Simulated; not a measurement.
# CaOs3: one candidate structure, part 3 of 3

Aim: relax CaOs3 from this start, Ni3Sn (D0_19) type (P6_3/mmc, No. 194), and see where it ends.

DFT PBE, scalar-relativistic, plane waves, PAW. The steps go on from the part before.

### Step 5. Relaxing again on a mesh for the new cell

The input, input.yaml:

```yaml
crystal:
  lattice:
    - [5.7561538034, 0.0, 0.0]
    - [-2.8780769017, 4.9849754218, 0.0]
    - [0.0, 0.0, 4.579420245]
  atoms:
    - { symbol: Ca, position: [0.3333333333, 0.6666666667, 0.25] }
    - { symbol: Ca, position: [0.6666666667, 0.3333333333, 0.75] }
    - { symbol: Os, position: [0.8401042125, 0.680208425, 0.25] }
    - { symbol: Os, position: [0.1598957875, 0.8401042125, 0.75] }
    - { symbol: Os, position: [0.319791575, 0.1598957875, 0.25] }
    - { symbol: Os, position: [0.1598957875, 0.319791575, 0.75] }
    - { symbol: Os, position: [0.8401042125, 0.1598957875, 0.25] }
    - { symbol: Os, position: [0.680208425, 0.8401042125, 0.75] }
basis:
  ecutwfc: 420
kpoints:
  mp_grid: { grid: [12, 12, 8] }
hamiltonian:
  xc: pbe
scf:
  occupations: { method: gaussian, width: 0.1 }
output:
  forces: true
  stress: true
  eigenvalues: true
relax:
  adjacent_minimum: "off"
  f_tol: 0.01
  max_steps: 80
  cell: { stress_tol: 0.05 }
```

Command:

```
> dft run input.yaml --threads 1 --pin off --max-ram 2560MiB --backend cpu --events-out ev --progress --plain --runs-dir out
```

The log of the run:

```text
Warning: RAYON_NUM_THREADS=1 ignored (pool sized by the plan → 1); use --threads N
Engine: dft, aarch64-unknown-linux-gnu
Pseudopotentials: kind: paw
Pseudopotential: Ca, paw, valence charge 10, recommended cutoff 420 eV (normal), Ca.paw
Pseudopotential: Os, paw, valence charge 16, recommended cutoff 420 eV (normal), Os.paw
Functional definition: PBE
  parameter kappa = 0.804
  parameter beta = 0.06672455060314922
  exchange = pbe_x(kappa = kappa, mu = beta*pi^2/3)
  correlation = pbe_c(beta = beta)
Crystal: 8 atoms, lattice volume = 131.403 Å³
Basis set: ecut = 420 eV, 2595 PW (Γ), exchange–correlation on 80×80×64 points (8 copies of the dense FFT grid, shifted against one another)
Bands: 70, of which v1, the nominal top of the filled ones, is band 58 counted from 1 (57 counted from 0)
Symmetry: 24 space group operations
Space group: P63/mmc (ITA 194), of the structure as read, at distance tolerance 5.1e-5 Å
k-points: 95 of 1152
Non-local potential: Ca, projectors of the file, l = 0: 3, l = 1: 2, l = 2: 2
Non-local potential: Os, projectors of the file, l = 0: 3, l = 1: 2, l = 2: 2, l = 3: 1
PAW form: soft (Blöchl's): semilocal exchange-correlation on the pseudo side does not see the compensation charge
PAW one-centre angular grid: Ca, 110 points (default); XC on 64 Gauss nodes
PAW one-centre angular grid: Os, 590 points (default); XC on 64 Gauss nodes
Initial density: superposition of atomic densities (neutral atoms: chi_scale 0, normalization atom), corrected by the library's trained network
Initial wavefunctions: pseudopotential atomic-orbital guess
Functional: x = pbe(κ = 0.804, μ = 0.2195149727645171), c = pbe(β = 0.06672455060314922)
SCF iter   1: F=—  HF=-71934.073680 eV  |F-HF|=—  |Δ(HF+E_count)|=         —  Δρ=7.52e-3  dr2=6.38e-2  ethr=1.77e-3  ⟨swp⟩=5.6  Hψ=23830  notcnv=0
preconditioner: auto → Kerker (q_TF=auto, 2.672 Å⁻¹)  [metal: Δε(μ)=0.004 eV  Ē_g=7.844 eV  σ=0.100 eV  W_gap=0.02  n_scr=44 (ndim 8)  ℏωp=25.9 eV  f_vac=0.000  D(μ)=9.25/eV (n_scr^D=94)]
SCF iter   2: F=—  HF=-71934.068681 eV  |F-HF|=—  |Δ(HF+E_count)|=   5.00e-3  Δρ=4.27e-3  dr2=2.44e-2  ethr=5.50e-5  ⟨swp⟩=1.1  Hψ=7713  notcnv=0
SCF iter   3: F=—  HF=-71934.065785 eV  |F-HF|=—  |Δ(HF+E_count)|=   2.90e-3  Δρ=4.79e-4  dr2=2.14e-4  ethr=2.11e-5  ⟨swp⟩=2.0  Hψ=8744  notcnv=0
SCF iter   4: F=—  HF=-71934.065771 eV  |F-HF|=—  |Δ(HF+E_count)|=   1.47e-5  Δρ=1.34e-4  dr2=1.70e-5  ethr=1.85e-7  ⟨swp⟩=2.1  Hψ=9175  notcnv=0
SCF iter   5: F=—  HF=-71934.065707 eV  |F-HF|=—  |Δ(HF+E_count)|=   6.34e-5  Δρ=3.31e-5  dr2=9.57e-7  ethr=1.46e-8  ⟨swp⟩=2.4  Hψ=9333  notcnv=0
SCF iter   6: F=-71934.065707 eV  HF=-71934.065707 eV  |F-HF|=3.75e-9  |Δ(HF+E_count)|=   1.95e-7  Δρ=6.21e-6  dr2=3.22e-8  ethr=8.62e-11  ⟨swp⟩=8.0  Hψ=27471  notcnv=0
SCF 1 converged in 6 iterations: F = -71934.065707 eV  dr2 = 3.22e-8
relax step   1: F+E_penalty+E_count = -71934.06570743 eV  Δ(F+E_penalty+E_count) = +0.000e0 eV  max|allowed force component| = 9.841e-3 eV/Å  Δτ_max = 0.0000 Å  P = -0.003 GPa  Ω = 131.403 Å³  (6 SCF iters, dr2 threshold 1.00e-7 eV, accepted)
Initial density: handed on by an earlier stage of this run
Initial wavefunctions: pseudopotential atomic-orbital guess (no wavefunctions were taken with the density)
iter 1 solved again at ethr=1.45e-7 eV; its pass at ethr=3.10e-3 eV (dr2=1.69e-4 eV) is discarded
SCF iter   1: F=—  HF=-71934.065767 eV  |F-HF|=—  |Δ(HF+E_count)|=         —  Δρ=6.37e-6  dr2=3.43e-8  ethr=1.45e-7  ⟨swp⟩=3.0  Hψ=38944  notcnv=0
eigensolver tolerance schedule: the retry pair's looser diagonalisation over-reported the residual by 4919.80 of it (diagonalisation noise at 0.30 of the residual, at the tolerance the schedule requests for it); recorded, not acted on — ethr = c·dr2/N_el stays at c = 1.0e-1
preconditioner: auto → Kerker (q_TF=auto, 2.672 Å⁻¹)  [metal: Δε(μ)=0.002 eV  Ē_g=7.845 eV  σ=0.100 eV  W_gap=0.01  n_scr=44 (ndim 8)  ℏωp=25.9 eV  f_vac=0.000  D(μ)=9.41/eV (n_scr^D=94)]
SCF iter   2: F=—  HF=-71934.065707 eV  |F-HF|=—  |Δ(HF+E_count)|=   5.93e-5  Δρ=3.83e-6  dr2=1.34e-8  ethr=2.96e-11  ⟨swp⟩=2.4  Hψ=12639  notcnv=0
SCF iter   3: F=—  HF=-71934.065707 eV  |F-HF|=—  |Δ(HF+E_count)|=   4.05e-9  Δρ=8.04e-7  dr2=7.67e-10  ethr=1.15e-11  ⟨swp⟩=2.4  Hψ=8474  notcnv=0
iter 4 did not close the SCF: its close was put off for the readings that it lacked (scf_convergence_deferred on its scf_iter line)
SCF iter   4: F=-71934.065707 eV  HF=-71934.065707 eV  |F-HF|=1.46e-11  |Δ(HF+E_count)|=  1.02e-10  Δρ=2.12e-7  dr2=3.71e-11  ethr=1.00e-12  ⟨swp⟩=1.4  Hψ=8041  notcnv=0
iter 5 did not close the SCF: its close was put off for the readings that it lacked (scf_convergence_deferred on its scf_iter line)
SCF iter   5: F=-71934.065707 eV  HF=-71934.065707 eV  |F-HF|=1.46e-11  |Δ(HF+E_count)|=    0.00e0  Δρ=3.85e-8  dr2=2.18e-12  ethr=1.00e-12  ⟨swp⟩=1.0  Hψ=6650  notcnv=0
iter 6 did not close the SCF: its close was put off for the readings that it lacked (scf_convergence_deferred on its scf_iter line)
SCF iter   6: F=-71934.065707 eV  HF=-71934.065707 eV  |F-HF|=2.91e-11  |Δ(HF+E_count)|=  1.46e-11  Δρ=6.63e-9  dr2=4.17e-14  ethr=1.00e-12  ⟨swp⟩=1.0  Hψ=6650  notcnv=0
iter 7 did not close the SCF: its close was put off for the readings that it lacked (scf_convergence_deferred on its scf_iter line)
SCF iter   7: F=-71934.065707 eV  HF=-71934.065707 eV  |F-HF|=2.91e-11  |Δ(HF+E_count)|=  2.91e-11  Δρ=1.62e-9  dr2=3.27e-15  ethr=1.00e-12  ⟨swp⟩=1.0  Hψ=6650  notcnv=0
SCF iter   8: F=-71934.065707 eV  HF=-71934.065707 eV  |F-HF|=2.91e-11  |Δ(HF+E_count)|=    0.00e0  Δρ=5.09e-10  dr2=2.27e-16  ethr=1.00e-12  ⟨swp⟩=1.0  Hψ=13680  notcnv=0
SCF 2 converged in 8 iterations: F = -71934.065707 eV  dr2 = 2.27e-16
relax step   2: F+E_penalty+E_count = -71934.06570744 eV  Δ(F+E_penalty+E_count) = -5.442e-9 eV  max|allowed force component| = 9.858e-3 eV/Å  Δτ_max = 0.0000 Å  P = -0.003 GPa  Ω = 131.403 Å³  stress off target by 4.30e-2 GPa  SCF on the basis re-selected at this cell (its energy is not comparable with the rows above)  (8 SCF iters)
basis re-selected at this cell: Δ(F+E_penalty+E_count) = -5.442e-9 eV, ΔP = -0.000 GPa vs the last step (what re-selecting the basis moved, of the pressure what is left beyond the Pulay correction that the steps carried, after the strain that the cell walked since its last selection, with what the two solves' SCF thresholds leave and, on support functions, any second-order correction that the steps lacked; it is no measure of the basis error at this ecutwfc). This SCF's stress stands 4.30e-2 GPa from its target on what of the cell is left free (relax.cell.stress_tol is 5.00e-2 GPa) and its largest allowed force component is 9.86e-3 eV/Å (relax.f_tol is 1.00e-2 eV/Å): within both
SCF converged after 8 iterations
Free energy (F): -71934.065707 eV
Harris-Foulkes:  -71934.065707 eV  (|F-HF|=2.91e-11)
Internal energy: -71934.018660 eV  (E = F + TS)
E sigma→0 (E₀):  -71934.042184 eV
Entropy (-TS):   -0.047047 eV (-5.881 meV/atom)
Fermi energy:    19.176049 eV
--- Per-component energies (eV) ---
  E_band       = -963.300979
  E_kinetic    = 3940.081934
  E_local      = -7290.415834  (includes V_loc(G=0)·N_el)
  E_nonlocal   = 118.363550
  E_hartree    = 2849.416725
  E_xc         = -1872.678645
  E_vxc        = -2043.829285  (∫ρ·V_xc dr)
  E_paw        = -55787.669197  (= ΣΔE_a)
  E_vpaw       = -1386.334345  (= ΣTr[D̂ρ^β])
  E_aug_tail   = -0.000448  (compensation charges beyond the density's cutoff)
  E_ewald      = -13891.116744
  E_smearing   = -0.047047  (= −TS)
  E_closure    = 0.000000  (closes the sum)
  Σ components = -71934.065707   (vs F -71934.065707, Δ=0.00e0)
--- Forces (eV/Å), atoms counted from 1 ---
  atom   1  Ca    -0.00000000     0.00000000     0.00000000
  atom   2  Ca     0.00000000    -0.00000000     0.00000000
  atom   3  Os     0.00000000     0.00985812     0.00000000
  atom   4  Os    -0.00853738     0.00492906     0.00000000
  atom   5  Os    -0.00853738    -0.00492906     0.00000000
  atom   6  Os     0.00000000    -0.00985812     0.00000000
  atom   7  Os     0.00853738    -0.00492906     0.00000000
  atom   8  Os     0.00853738     0.00492906     0.00000000
  max |Σ_I F_I| component: 1.91e-17 eV/Å
--- Stress (GPa, compression-positive) ---
        0.017354       0.000000       0.000000
        0.000000       0.017354       0.000000
        0.000000       0.000000      -0.043040
  P = ⅓ Tr σ = -0.0028 GPa (-0.028 kbar)
--- Band table (eV; the first three rows and the last of 95) ---
  k-point 0: bands = ["-66.6230", "-66.5869", "-66.5869", "-66.5789", "-66.5651", "-66.5651", "-26.3576", "-26.3516", "-26.2371", "-26.1672", "-26.1672", "-26.0881", "-26.0881", "-26.0845", "-26.0845", "-25.9290", "-25.9054", "-25.9054", "-25.8499", "-25.8499", "-25.8160", "-25.8112", "-25.8112", "-25.7494", "-19.2079", "-19.1950", "-0.5132", "-0.5082", "-0.5082", "-0.4486", "-0.4437", "-0.4437", "10.9054", "13.7328", "14.1937", "14.1937", "14.2721", "14.3168", "14.4518", "14.4518", "15.2895", "15.3258", "15.3258", "16.6610", "17.0359", "17.0359", "17.2487", "17.6281", "17.6281", "18.0571", "18.0571", "18.1838", "18.8504", "18.8504", "18.9040", "18.9040", "19.0534", "19.0534", "19.3796", "19.3796", "19.7053", "20.6328", "20.6894", "21.2298", "21.6652", "21.7683", "23.0511", "23.0511", "23.5404", "23.5404"]
  k-point 1: bands = ["-66.6213", "-66.5861", "-66.5861", "-66.5806", "-66.5659", "-66.5659", "-26.3560", "-26.3480", "-26.2255", "-26.1953", "-26.1953", "-26.1026", "-26.1026", "-26.0486", "-26.0486", "-25.9223", "-25.9040", "-25.9040", "-25.8495", "-25.8495", "-25.8340", "-25.8058", "-25.8058", "-25.7563", "-19.2068", "-19.1950", "-0.5141", "-0.5045", "-0.5045", "-0.4566", "-0.4444", "-0.4444", "11.0669", "13.6493", "14.0142", "14.0142", "14.2176", "14.3747", "14.5185", "14.5185", "15.5442", "15.6191", "15.6191", "16.5284", "16.5284", "16.7559", "16.7912", "17.6839", "17.6839", "18.2695", "18.2695", "18.4385", "18.6309", "18.6309", "18.7208", "18.7208", "19.5044", "19.5044", "19.7184", "19.7184", "19.8491", "19.8921", "20.9931", "21.2265", "21.4484", "21.6492", "22.8928", "22.8928", "23.5400", "23.5400"]
  k-point 2: bands = ["-66.6166", "-66.5854", "-66.5837", "-66.5837", "-66.5683", "-66.5683", "-26.3519", "-26.3419", "-26.2267", "-26.2267", "-26.1880", "-26.1447", "-26.1447", "-25.9862", "-25.9862", "-25.9030", "-25.9019", "-25.9019", "-25.8848", "-25.8468", "-25.8468", "-25.7981", "-25.7981", "-25.7760", "-19.2041", "-19.1954", "-0.5161", "-0.4943", "-0.4943", "-0.4760", "-0.4473", "-0.4473", "11.5170", "13.4328", "13.8217", "13.8217", "14.2498", "14.5286", "14.6723", "14.6723", "15.7424", "15.7424", "15.9526", "15.9766", "15.9766", "16.0388", "17.1762", "17.9983", "17.9983", "18.2742", "18.2742", "18.4625", "18.5150", "18.5150", "18.7891", "18.8018", "18.8018", "19.7105", "19.7105", "20.4517", "20.5830", "20.6568", "20.6568", "21.0893", "21.3112", "21.6038", "22.3513", "22.3513", "23.5169", "23.5169"]
  k-point 94: bands = ["-66.5950", "-66.5950", "-66.5819", "-66.5819", "-66.5760", "-66.5760", "-26.2542", "-26.2542", "-26.2112", "-26.2112", "-26.2056", "-26.2056", "-26.0084", "-26.0084", "-25.9898", "-25.9898", "-25.8993", "-25.8993", "-25.8829", "-25.8829", "-25.8608", "-25.8608", "-25.8243", "-25.8243", "-19.1911", "-19.1911", "-0.5602", "-0.5602", "-0.5107", "-0.5107", "-0.4577", "-0.4577", "13.7313", "13.7313", "14.4683", "14.4683", "15.0493", "15.0493", "15.7848", "15.7848", "15.9583", "15.9583", "16.1769", "16.1769", "16.4512", "16.4512", "16.5651", "16.5651", "17.2485", "17.2485", "17.3573", "17.3573", "17.5915", "17.5915", "18.4541", "18.4541", "18.7642", "18.7642", "19.5034", "19.5034", "19.5952", "19.5952", "19.6868", "19.6868", "20.9337", "20.9337", "21.5042", "21.5042", "23.7484", "23.7484"]
--- Relaxed structure (1 steps of the walk, 1 accepted, 1 SCFs on fresh bases) ---
  F+E_penalty+E_count = -71934.06570744 eV   max|allowed force component| = 9.858e-3 eV/Å   (the final SCF, on the basis selected at the relaxed cell)
  cell:  # Å, volume = 131.4032 Å³
    - [5.756153803379898, 0.0, 0.0]
    - [-2.878076901689949, 4.984975421817408, 0.0]
    - [0.0, 0.0, 4.579420245]
  atoms:
    - { symbol: Ca, position: [0.3333333333333333, 0.6666666666666667, 0.25] }
    - { symbol: Ca, position: [0.6666666666666667, 0.3333333333333333, 0.75] }
    - { symbol: Os, position: [0.8401042125, 0.680208425, 0.25] }
    - { symbol: Os, position: [0.15989578749999994, 0.8401042125, 0.75] }
    - { symbol: Os, position: [0.319791575, 0.1598957875, 0.25] }
    - { symbol: Os, position: [0.1598957875, 0.319791575, 0.75] }
    - { symbol: Os, position: [0.8401042125000001, 0.1598957875, 0.25] }
    - { symbol: Os, position: [0.680208425, 0.8401042125, 0.75] }
```

Wall time 2.1 min (1 thread of Arm Neoverse V1, shared host); peak memory 0.81 GiB.

Relaxation path:

```csv
step,energy from step 1 (eV/cell),largest force component (eV/Å),pressure (GPa),volume (Å³)
1,0.0000,0.0098,0.00,131.40
2,0.0000,0.0099,0.00,131.40
```

Step 1 is the start. Step 2 repeats the geometry before it on a plane-wave basis chosen anew for that cell, so its energy need not be comparable with the rows above.

|  | before | after | change |
| --- | --- | --- | --- |
| a (Å) | 5.756 | 5.756 | 0.0 % |
| b (Å) | 5.756 | 5.756 | 0.0 % |
| c (Å) | 4.579 | 4.579 | 0.0 % |
| volume (Å³/atom) | 16.43 | 16.43 | 0.0 % |
| shortest distance (Å) | 2.761 | 2.761 | 0.0 % |
| space group (0.01 Å) | P6_3/mmc | P6_3/mmc | same |

The run keeps the 24 symmetry operations of the start, so it could not have lowered the symmetry.

### Step 6. Results

What follows sums up all 3 parts. Changes of volume or cell count from the first structure of part 1.

Formation energies count from the elements, computed with the same settings in runs not shown here.

| quantity | value |
| --- | --- |
| cell | a = 5.756 Å, b = 5.756 Å, c = 4.579 Å, α = 90.00°, β = 90.00°, γ = 120.00° |
| space group | P6_3/mmc (No. 194) |
| volume | 16.43 Å³/atom |
| gap on the mesh | none (metal) |
| formation energy from the elements | +0.870 eV/atom |

The space group stayed P6_3/mmc, and from the first guess the volume went from 17.28 to 16.43 Å³/atom. The formation energy of +0.87 eV/atom is positive, so the elements lie lower than this structure; another structure of the compound can lie lower. Spin-orbit coupling is left out for Os.
